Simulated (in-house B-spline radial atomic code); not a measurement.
# Bh⁺: excited configurations in jj coupling

How much energy does it take to promote electrons of Bh⁺ to other shells? Each configuration is solved by itself and compared with the reference.

The numbers are computed with in-house B-spline radial atomic code version 1 (Dirac-Hartree-Fock, average of configuration, Fermi nucleus, basis-set limit), except any that are marked as measured or tabulated.

### Step 1. What is computed

```
element       : bohrium (Z = 107)
charge        : +1
electrons     : 106
configuration : 1s2 2s2 2p6 3s2 3p6 3d10 4s2 4p6 4d10 4f14 5s2 5p6 5d10 5f14 6s2 6p6 6d-4 7s2
Hamiltonian   : Dirac-Coulomb
nucleus       : Fermi, rms radius 5.973 fm
```

In configurations, a minus sign after the shell means j = l − 1/2 and a plus sign j = l + 1/2; the count of electrons follows.

The run's settings:

```ini
Z = 107
electrons = 106.0
configuration = 1s2 2s2 2p6 3s2 3p6 3d10 4s2 4p6 4d10 4f14 5s2 5p6 5d10 5f14 6s2 6p6 6d-4 7s2
hamiltonian = dirac
method = hf
spin_polarised = False
nucleus = fermi
rms_radius = 5.973322202599964
mass_number = 270
atomic_mass = 270.133366
speed_of_light = 137.035999084
```

From the earlier run of the reference: total energy -41769.809772 hartree. Levels, eight at most:

| orbital | occupation | energy (eV) | <r> (bohr) |
| --- | --- | --- | --- |
| 5d5/2 | 6 | -232.81 | 0.6640 |
| 6s1/2 | 2 | -121.92 | 1.066 |
| 6p1/2 | 2 | -87.641 | 1.164 |
| 5f5/2 | 6 | -59.388 | 0.8209 |
| 6p3/2 | 4 | -54.723 | 1.399 |
| 5f7/2 | 8 | -54.634 | 0.8341 |
| 6d3/2 | 4 | -18.352 | 1.963 |
| 7s1/2 | 2 | -16.790 | 2.803 |

### Step 2. Run with 1s2 2s2 2p6 3s2 3p6 3d10 4s2 4p6 4d10 4f14 5s2 5p6 5d-3 5d+6 5f14 6s2 6p6 6d-3 6d+1 7s2 10f-1

The run's settings:

```ini
Z = 107
electrons = 106.0
configuration = 1s2 2s2 2p6 3s2 3p6 3d10 4s2 4p6 4d10 4f14 5s2 5p6 5d-3 5d+6 5f14 6s2 6p6 6d-3 6d+1 7s2 10f-1
hamiltonian = dirac
method = hf
spin_polarised = False
nucleus = fermi
rms_radius = 5.973322202599964
mass_number = 270
atomic_mass = 270.133366
speed_of_light = 137.035999084
```

The program writes no log. Results of the run, from its result record (rounded, main fields):

```text
status: converged
iterations: 13
energy [hartree]: {"total": -41760.6558664, "kinetic": 56766.7994841, "nuclear": -112936.889422, "coulomb": 15024.1659332, "exact_exchange": -614.731861821}
breit [hartree]: {"gaunt": 74.06292, "retardation": -7.602433, "frequency_dependence": -2.074004}
qed [hartree]: {"self_energy": 68.24567, "uehling": -22.21, "wichmann_kroll": 1.363534}
recoil [hartree]: 0.04336578
total_with_corrections [hartree]: -41648.826814
orbitals [hartree, bohr; first row names the columns]:
  - ["name", "occ", "eps", "<r>"]
  - ["1s1/2", 2.0, -6257.4973, 0.010697]
  - ["2s1/2", 2.0, -1252.7375, 0.043929]
  - ["2p1/2", 2.0, -1214.8455, 0.034602]
  - ["2p3/2", 4.0, -906.2725, 0.047074]
  - ["3s1/2", 2.0, -335.71261, 0.11565]
  - ["3p1/2", 2.0, -318.03614, 0.10752]
  - ["3p3/2", 4.0, -243.64371, 0.12968]
  - ["3d3/2", 4.0, -216.59595, 0.11098]
  - ["3d5/2", 6.0, -203.26174, 0.11716]
  - ["4s1/2", 2.0, -95.968862, 0.24862]
  - ["4p1/2", 2.0, -87.511085, 0.24483]
  - ["4p3/2", 4.0, -66.515459, 0.28496]
  - ["4d3/2", 4.0, -53.37624, 0.27764]
  - ["4d5/2", 6.0, -49.829634, 0.28849]
  - ["4f5/2", 6.0, -32.585629, 0.26876]
  - ["4f7/2", 8.0, -31.579535, 0.27402]
  - ["5s1/2", 2.0, -25.091729, 0.49967]
  - ["5p1/2", 2.0, -21.298614, 0.51071]
  - ["5p3/2", 4.0, -15.642637, 0.59123]
  - ["5d3/2", 3.0, -9.8915833, 0.62601]
  - ["5d5/2", 6.0, -9.312331, 0.65968]
  - ["5f5/2", 6.0, -2.8073757, 0.8043]
  - ["5f7/2", 8.0, -2.7066496, 0.81451]
  - ["6s1/2", 2.0, -5.0801906, 1.0516]
  - ["6p1/2", 2.0, -3.7625954, 1.1403]
  - ["6p3/2", 4.0, -2.5379976, 1.3624]
  - ["6d3/2", 3.0, -1.3788574, 1.8037]
  - ["6d5/2", 1.0, -1.003199, 1.9088]
  - ["7s1/2", 2.0, -0.94162105, 2.566]
  - ["10f5/2", 1.0, -0.032000082, 43.718]
sum_r [bohr^k]: {"-1": 1056.041, "1": 98.81882, "2": 2224.381}
energy_minus_base [hartree]: 9.15390581
energy_minus_base_with_corrections [hartree]: 9.1407913
```

Run time: 6.9 s. Hardware: 1 thread, shared host.

energy_minus_base is the energy less that of the reference run.

### Step 3. Run with 1s2 2s2 2p6 3s2 3p6 3d10 4s2 4p6 4d10 4f14 5s2 5p6 5d10 5f14 6s2 6p6 6d-2 6d+1 7s2 7d+1

The run's settings:

```ini
Z = 107
electrons = 106.0
configuration = 1s2 2s2 2p6 3s2 3p6 3d10 4s2 4p6 4d10 4f14 5s2 5p6 5d10 5f14 6s2 6p6 6d-2 6d+1 7s2 7d+1
hamiltonian = dirac
method = hf
spin_polarised = False
nucleus = fermi
rms_radius = 5.973322202599964
mass_number = 270
atomic_mass = 270.133366
speed_of_light = 137.035999084
```

Main fields:

```text
status: converged
iterations: 12
energy [hartree]: {"total": -41769.2907204, "kinetic": 56775.6101972, "nuclear": -113007.505482, "coulomb": 15079.318433, "exact_exchange": -616.713868573}
breit [hartree]: {"gaunt": 74.08128, "retardation": -7.604505, "frequency_dependence": -2.073359}
qed [hartree]: {"self_energy": 68.24116, "uehling": -22.20872, "wichmann_kroll": 1.363457}
recoil [hartree]: 0.04334505
total_with_corrections [hartree]: -41657.4480596
orbitals [hartree, bohr; first row names the columns]:
  - ["name", "occ", "eps", "<r>"]
  - ["1s1/2", 2.0, -6256.8233, 0.010697]
  - ["2s1/2", 2.0, -1252.0699, 0.04393]
  - ["2p1/2", 2.0, -1214.1818, 0.034603]
  - ["2p3/2", 4.0, -905.60284, 0.047075]
  - ["3s1/2", 2.0, -335.09071, 0.11565]
  - ["3p1/2", 2.0, -317.41405, 0.10752]
  - ["3p3/2", 4.0, -243.02447, 0.12969]
  - ["3d3/2", 4.0, -215.98349, 0.11098]
  - ["3d5/2", 6.0, -202.63449, 0.11717]
  - ["4s1/2", 2.0, -95.376389, 0.24864]
  - ["4p1/2", 2.0, -86.930634, 0.24483]
  - ["4p3/2", 4.0, -65.925573, 0.28502]
  - ["4d3/2", 4.0, -52.811536, 0.27737]
  - ["4d5/2", 6.0, -49.23838, 0.28858]
  - ["4f5/2", 6.0, -32.003717, 0.26892]
  - ["4f7/2", 8.0, -30.986204, 0.27417]
  - ["5s1/2", 2.0, -24.586003, 0.50068]
  - ["5p1/2", 2.0, -20.876761, 0.51231]
  - ["5p3/2", 4.0, -15.160955, 0.59321]
  - ["5d3/2", 4.0, -9.695991, 0.6374]
  - ["5d5/2", 6.0, -8.839457, 0.66386]
  - ["5f5/2", 6.0, -2.4542179, 0.81569]
  - ["5f7/2", 8.0, -2.2902316, 0.83403]
  - ["6s1/2", 2.0, -4.7547791, 1.0628]
  - ["6p1/2", 2.0, -3.4450519, 1.1518]
  - ["6p3/2", 4.0, -2.2869789, 1.3884]
  - ["6d3/2", 2.0, -0.89903043, 1.8644]
  - ["6d5/2", 1.0, -0.81672751, 1.957]
  - ["7s1/2", 2.0, -0.78804597, 2.6301]
  - ["7d5/2", 1.0, -0.19615806, 6.8326]
sum_r [bohr^k]: {"-1": 1056.701, "1": 61.51287, "2": 115.5883}
energy_minus_base [hartree]: 0.519051784
energy_minus_base_with_corrections [hartree]: 0.519545791
```

Wall time 2 s (1 thread, shared host).

### Step 4. 1s2 2s2 2p6 3s2 3p6 3d10 4s2 4p6 4d10 4f14 5s2 5p6 5d10 5f-5 5f+8 6s2 6p6 6d-2 6d+2 7s2 11d-1

The run's settings:

```ini
Z = 107
electrons = 106.0
configuration = 1s2 2s2 2p6 3s2 3p6 3d10 4s2 4p6 4d10 4f14 5s2 5p6 5d10 5f-5 5f+8 6s2 6p6 6d-2 6d+2 7s2 11d-1
hamiltonian = dirac
method = hf
spin_polarised = False
nucleus = fermi
rms_radius = 5.973322202599964
mass_number = 270
atomic_mass = 270.133366
speed_of_light = 137.035999084
```

Main fields:

```text
status: converged
iterations: 10
energy [hartree]: {"total": -41767.7355494, "kinetic": 56775.1284814, "nuclear": -112962.280714, "coulomb": 15034.8669955, "exact_exchange": -615.450312861}
breit [hartree]: {"gaunt": 74.08742, "retardation": -7.605844, "frequency_dependence": -2.073771}
qed [hartree]: {"self_energy": 68.24445, "uehling": -22.20944, "wichmann_kroll": 1.3635}
recoil [hartree]: 0.04334962
total_with_corrections [hartree]: -41655.8858765
orbitals [hartree, bohr; first row names the columns]:
  - ["name", "occ", "eps", "<r>"]
  - ["1s1/2", 2.0, -6257.2542, 0.010697]
  - ["2s1/2", 2.0, -1252.5191, 0.04393]
  - ["2p1/2", 2.0, -1214.6257, 0.034603]
  - ["2p3/2", 4.0, -906.05454, 0.047075]
  - ["3s1/2", 2.0, -335.56213, 0.11565]
  - ["3p1/2", 2.0, -317.87896, 0.10752]
  - ["3p3/2", 4.0, -243.4983, 0.12969]
  - ["3d3/2", 4.0, -216.4427, 0.11098]
  - ["3d5/2", 6.0, -203.11045, 0.11717]
  - ["4s1/2", 2.0, -95.843104, 0.24863]
  - ["4p1/2", 2.0, -87.394344, 0.24482]
  - ["4p3/2", 4.0, -66.389731, 0.285]
  - ["4d3/2", 4.0, -53.271428, 0.27733]
  - ["4d5/2", 6.0, -49.703684, 0.28854]
  - ["4f5/2", 6.0, -32.453884, 0.26914]
  - ["4f7/2", 8.0, -31.455516, 0.2741]
  - ["5s1/2", 2.0, -25.03232, 0.50022]
  - ["5p1/2", 2.0, -21.299503, 0.51157]
  - ["5p3/2", 4.0, -15.593939, 0.59201]
  - ["5d3/2", 4.0, -10.05344, 0.63492]
  - ["5d5/2", 6.0, -9.2620273, 0.66112]
  - ["5f5/2", 5.0, -2.8212051, 0.80286]
  - ["5f7/2", 8.0, -2.6742142, 0.8207]
  - ["6s1/2", 2.0, -5.0716124, 1.0533]
  - ["6p1/2", 2.0, -3.7275125, 1.1381]
  - ["6p3/2", 4.0, -2.5581577, 1.3667]
  - ["6d3/2", 2.0, -1.0895121, 1.8018]
  - ["6d5/2", 2.0, -1.0119361, 1.9053]
  - ["7s1/2", 2.0, -0.94413272, 2.5612]
  - ["11d3/2", 1.0, -0.037630943, 38.525]
sum_r [bohr^k]: {"-1": 1056.279, "1": 93.64286, "2": 1725.719}
energy_minus_base [hartree]: 2.07422279
energy_minus_base_with_corrections [hartree]: 2.08172889
```

Run time: 5.6 s. Hardware: 1 thread, shared host.

### Step 5. Run with 1s2 2s2 2p6 3s2 3p6 3d10 4s2 4p6 4d10 4f14 5s2 5p6 5d10 5f14 6s2 6p6 6d-2 6d+2 7s1 9p+1

The run's settings:

```ini
Z = 107
electrons = 106.0
configuration = 1s2 2s2 2p6 3s2 3p6 3d10 4s2 4p6 4d10 4f14 5s2 5p6 5d10 5f14 6s2 6p6 6d-2 6d+2 7s1 9p+1
hamiltonian = dirac
method = hf
spin_polarised = False
nucleus = fermi
rms_radius = 5.973322202599964
mass_number = 270
atomic_mass = 270.133366
speed_of_light = 137.035999084
```

Main fields:

```text
status: converged
iterations: 10
energy [hartree]: {"total": -41769.1677256, "kinetic": 56774.5621837, "nuclear": -113005.425112, "coulomb": 15078.254161, "exact_exchange": -616.558958638}
breit [hartree]: {"gaunt": 74.07965, "retardation": -7.60442, "frequency_dependence": -2.073433}
qed [hartree]: {"self_energy": 68.23803, "uehling": -22.20759, "wichmann_kroll": 1.363393}
recoil [hartree]: 0.04334482
total_with_corrections [hartree]: -41657.328755
orbitals [hartree, bohr; first row names the columns]:
  - ["name", "occ", "eps", "<r>"]
  - ["1s1/2", 2.0, -6256.8326, 0.010697]
  - ["2s1/2", 2.0, -1252.0742, 0.04393]
  - ["2p1/2", 2.0, -1214.1871, 0.034603]
  - ["2p3/2", 4.0, -905.60824, 0.047075]
  - ["3s1/2", 2.0, -335.09541, 0.11565]
  - ["3p1/2", 2.0, -317.41938, 0.10752]
  - ["3p3/2", 4.0, -243.03021, 0.12969]
  - ["3d3/2", 4.0, -215.98863, 0.11098]
  - ["3d5/2", 6.0, -202.64055, 0.11717]
  - ["4s1/2", 2.0, -95.381454, 0.24865]
  - ["4p1/2", 2.0, -86.936396, 0.24483]
  - ["4p3/2", 4.0, -65.931797, 0.28502]
  - ["4d3/2", 4.0, -52.817416, 0.27737]
  - ["4d5/2", 6.0, -49.245752, 0.28857]
  - ["4f5/2", 6.0, -32.009944, 0.26892]
  - ["4f7/2", 8.0, -30.992753, 0.27417]
  - ["5s1/2", 2.0, -24.59063, 0.50072]
  - ["5p1/2", 2.0, -20.882125, 0.5123]
  - ["5p3/2", 4.0, -15.167448, 0.5931]
  - ["5d3/2", 4.0, -9.7006153, 0.63734]
  - ["5d5/2", 6.0, -8.8467991, 0.6637]
  - ["5f5/2", 6.0, -2.4587659, 0.81616]
  - ["5f7/2", 8.0, -2.2974106, 0.836]
  - ["6s1/2", 2.0, -4.7562917, 1.0668]
  - ["6p1/2", 2.0, -3.4493065, 1.1535]
  - ["6p3/2", 4.0, -2.316131, 1.393]
  - ["6d3/2", 2.0, -0.9198432, 1.8923]
  - ["6d5/2", 2.0, -0.84781607, 2.0138]
  - ["7s1/2", 1.0, -0.85541326, 2.652]
  - ["9p3/2", 1.0, -0.097991031, 15.012]
sum_r [bohr^k]: {"-1": 1056.682, "1": 69.2573, "2": 312.9596}
energy_minus_base [hartree]: 0.642046616
energy_minus_base_with_corrections [hartree]: 0.638850384
```

Wall time 3.5 s (1 thread, shared host).

### Step 6. 1s2 2s2 2p6 3s2 3p6 3d10 4s2 4p6 4d10 4f14 5s2 5p6 5d10 5f14 6s2 6p-1 6p+4 6d-3 6d+2 7s2

The run's settings:

```ini
Z = 107
electrons = 106.0
configuration = 1s2 2s2 2p6 3s2 3p6 3d10 4s2 4p6 4d10 4f14 5s2 5p6 5d10 5f14 6s2 6p-1 6p+4 6d-3 6d+2 7s2
hamiltonian = dirac
method = hf
spin_polarised = False
nucleus = fermi
rms_radius = 5.973322202599964
mass_number = 270
atomic_mass = 270.133366
speed_of_light = 137.035999084
```

Main fields:

```text
status: converged
iterations: 11
energy [hartree]: {"total": -41767.2627015, "kinetic": 56769.2306362, "nuclear": -113009.351443, "coulomb": 15089.0398808, "exact_exchange": -616.181775244}
breit [hartree]: {"gaunt": 74.06404, "retardation": -7.603147, "frequency_dependence": -2.074204}
qed [hartree]: {"self_energy": 68.23706, "uehling": -22.20702, "wichmann_kroll": 1.363333}
recoil [hartree]: 0.04336291
total_with_corrections [hartree]: -41655.4392823
orbitals [hartree, bohr; first row names the columns]:
  - ["name", "occ", "eps", "<r>"]
  - ["1s1/2", 2.0, -6256.7823, 0.010697]
  - ["2s1/2", 2.0, -1251.9936, 0.043929]
  - ["2p1/2", 2.0, -1214.1049, 0.034603]
  - ["2p3/2", 4.0, -905.52542, 0.047074]
  - ["3s1/2", 2.0, -335.00326, 0.11565]
  - ["3p1/2", 2.0, -317.32148, 0.10753]
  - ["3p3/2", 4.0, -242.93769, 0.12969]
  - ["3d3/2", 4.0, -215.89644, 0.11098]
  - ["3d5/2", 6.0, -202.54791, 0.11717]
  - ["4s1/2", 2.0, -95.288369, 0.24864]
  - ["4p1/2", 2.0, -86.835582, 0.24485]
  - ["4p3/2", 4.0, -65.838547, 0.28502]
  - ["4d3/2", 4.0, -52.72396, 0.27735]
  - ["4d5/2", 6.0, -49.15275, 0.28857]
  - ["4f5/2", 6.0, -31.916464, 0.26892]
  - ["4f7/2", 8.0, -30.899903, 0.27416]
  - ["5s1/2", 2.0, -24.496745, 0.50069]
  - ["5p1/2", 2.0, -20.775142, 0.51285]
  - ["5p3/2", 4.0, -15.074402, 0.5928]
  - ["5d3/2", 4.0, -9.6001186, 0.63572]
  - ["5d5/2", 6.0, -8.7522138, 0.66295]
  - ["5f5/2", 6.0, -2.3451012, 0.81121]
  - ["5f7/2", 8.0, -2.1915225, 0.82998]
  - ["6s1/2", 2.0, -4.5675325, 1.061]
  - ["6p1/2", 1.0, -3.3591458, 1.1492]
  - ["6p3/2", 4.0, -2.1451748, 1.3878]
  - ["6d3/2", 3.0, -0.70494528, 1.9218]
  - ["6d5/2", 2.0, -0.65665935, 2.0196]
  - ["7s1/2", 2.0, -0.64720774, 2.7275]
sum_r [bohr^k]: {"-1": 1056.719, "1": 57.76154, "2": 73.4096}
energy_minus_base [hartree]: 2.54707076
energy_minus_base_with_corrections [hartree]: 2.52832302
```

Run time: 1.8 s. Hardware: 1 thread, shared host.

### Step 7. Configuration 1s2 2s2 2p6 3s2 3p6 3d10 4s2 4p6 4d10 4f14 5s2 5p6 5d10 5f-6 5f+7 6s2 6p6 6d-1 6d+3 7s2 10d+1

The run's settings:

```ini
Z = 107
electrons = 106.0
configuration = 1s2 2s2 2p6 3s2 3p6 3d10 4s2 4p6 4d10 4f14 5s2 5p6 5d10 5f-6 5f+7 6s2 6p6 6d-1 6d+3 7s2 10d+1
hamiltonian = dirac
method = hf
spin_polarised = False
nucleus = fermi
rms_radius = 5.973322202599964
mass_number = 270
atomic_mass = 270.133366
speed_of_light = 137.035999084
```

Main fields:

```text
status: converged
iterations: 10
energy [hartree]: {"total": -41767.8309442, "kinetic": 56775.3912311, "nuclear": -112963.164893, "coulomb": 15035.4475406, "exact_exchange": -615.504822793}
breit [hartree]: {"gaunt": 74.09001, "retardation": -7.605819, "frequency_dependence": -2.073711}
qed [hartree]: {"self_energy": 68.24415, "uehling": -22.20948, "wichmann_kroll": 1.363503}
recoil [hartree]: 0.04334914
total_with_corrections [hartree]: -41655.9789332
orbitals [hartree, bohr; first row names the columns]:
  - ["name", "occ", "eps", "<r>"]
  - ["1s1/2", 2.0, -6257.2463, 0.010697]
  - ["2s1/2", 2.0, -1252.5101, 0.04393]
  - ["2p1/2", 2.0, -1214.6159, 0.034603]
  - ["2p3/2", 4.0, -906.04617, 0.047075]
  - ["3s1/2", 2.0, -335.55293, 0.11565]
  - ["3p1/2", 2.0, -317.87693, 0.10753]
  - ["3p3/2", 4.0, -243.48488, 0.12969]
  - ["3d3/2", 4.0, -216.4468, 0.11098]
  - ["3d5/2", 6.0, -203.09154, 0.11717]
  - ["4s1/2", 2.0, -95.836171, 0.24863]
  - ["4p1/2", 2.0, -87.389549, 0.24482]
  - ["4p3/2", 4.0, -66.382263, 0.285]
  - ["4d3/2", 4.0, -53.266607, 0.27736]
  - ["4d5/2", 6.0, -49.695557, 0.28852]
  - ["4f5/2", 6.0, -32.465433, 0.26886]
  - ["4f7/2", 8.0, -31.435321, 0.27437]
  - ["5s1/2", 2.0, -25.028303, 0.50026]
  - ["5p1/2", 2.0, -21.319861, 0.5119]
  - ["5p3/2", 4.0, -15.576192, 0.59194]
  - ["5d3/2", 4.0, -10.117456, 0.63551]
  - ["5d5/2", 6.0, -9.2170052, 0.66096]
  - ["5f5/2", 6.0, -2.8351557, 0.80093]
  - ["5f7/2", 7.0, -2.664013, 0.82247]
  - ["6s1/2", 2.0, -5.0713724, 1.0531]
  - ["6p1/2", 2.0, -3.7136339, 1.1326]
  - ["6p3/2", 4.0, -2.571625, 1.3688]
  - ["6d3/2", 1.0, -1.087428, 1.7926]
  - ["6d5/2", 3.0, -1.0085884, 1.902]
  - ["7s1/2", 2.0, -0.93807552, 2.555]
  - ["10d5/2", 1.0, -0.050007042, 28.676]
sum_r [bohr^k]: {"-1": 1056.287, "1": 83.84827, "2": 986.2531}
energy_minus_base [hartree]: 1.97882808
energy_minus_base_with_corrections [hartree]: 1.98867212
```

Wall time 3.4 s (1 thread, shared host).

### Step 8. Energies above the reference

| net move | configuration | energy above the reference (eV) | with Breit, QED, recoil (eV) | largest <r> (bohr) |
| --- | --- | --- | --- | --- |
| 2×6d3/2 → 6d5/2, 7d5/2 | 1s2 2s2 2p6 3s2 3p6 3d10 4s2 4p6 4d10 4f14 5s2 5p6 5d10 5f14 6s2 6p6 6d-2 6d+1 7s2 7d+1 | 14.124 | 14.138 | 6.83 |
| 2×6d3/2, 7s → 2×6d5/2, 9p3/2 | 1s2 2s2 2p6 3s2 3p6 3d10 4s2 4p6 4d10 4f14 5s2 5p6 5d10 5f14 6s2 6p6 6d-2 6d+2 7s1 9p+1 | 17.471 | 17.384 | 15.0 |
| 5f7/2, 3×6d3/2 → 10d5/2, 3×6d5/2 | 1s2 2s2 2p6 3s2 3p6 3d10 4s2 4p6 4d10 4f14 5s2 5p6 5d10 5f-6 5f+7 6s2 6p6 6d-1 6d+3 7s2 10d+1 | 53.847 | 54.115 | 28.7 |
| 5f5/2, 2×6d3/2 → 11d3/2, 2×6d5/2 | 1s2 2s2 2p6 3s2 3p6 3d10 4s2 4p6 4d10 4f14 5s2 5p6 5d10 5f-5 5f+8 6s2 6p6 6d-2 6d+2 7s2 11d-1 | 56.442 | 56.647 | 38.5 |
| 6d3/2, 6p1/2 → 2×6d5/2 | 1s2 2s2 2p6 3s2 3p6 3d10 4s2 4p6 4d10 4f14 5s2 5p6 5d10 5f14 6s2 6p-1 6p+4 6d-3 6d+2 7s2 | 69.309 | 68.799 | 2.73 |
| 5d3/2, 6d3/2 → 10f5/2, 6d5/2 | 1s2 2s2 2p6 3s2 3p6 3d10 4s2 4p6 4d10 4f14 5s2 5p6 5d-3 5d+6 5f14 6s2 6p6 6d-3 6d+1 7s2 10f-1 | 249.09 | 248.73 | 43.7 |

**Reading.** At the bottom stands 2×6d3/2 → 6d5/2, 7d5/2 (14.124 eV), at the top 5d3/2, 6d3/2 → 10f5/2, 6d5/2 (249.09 eV). 5 of them lie more than 2 % above the ionisation threshold that Koopmans' theorem gives (16.790 eV), where such states can decay by emitting an electron. Two partly filled shells share a symmetry and can mix in the average, which may lower the energy, for: 2×6d3/2 → 6d5/2, 7d5/2; 5f7/2, 3×6d3/2 → 10d5/2, 3×6d5/2; 5f5/2, 2×6d3/2 → 11d3/2, 2×6d5/2; 5d3/2, 6d3/2 → 10f5/2, 6d5/2. These are averages over configurations, without correlation, not spectroscopic levels.
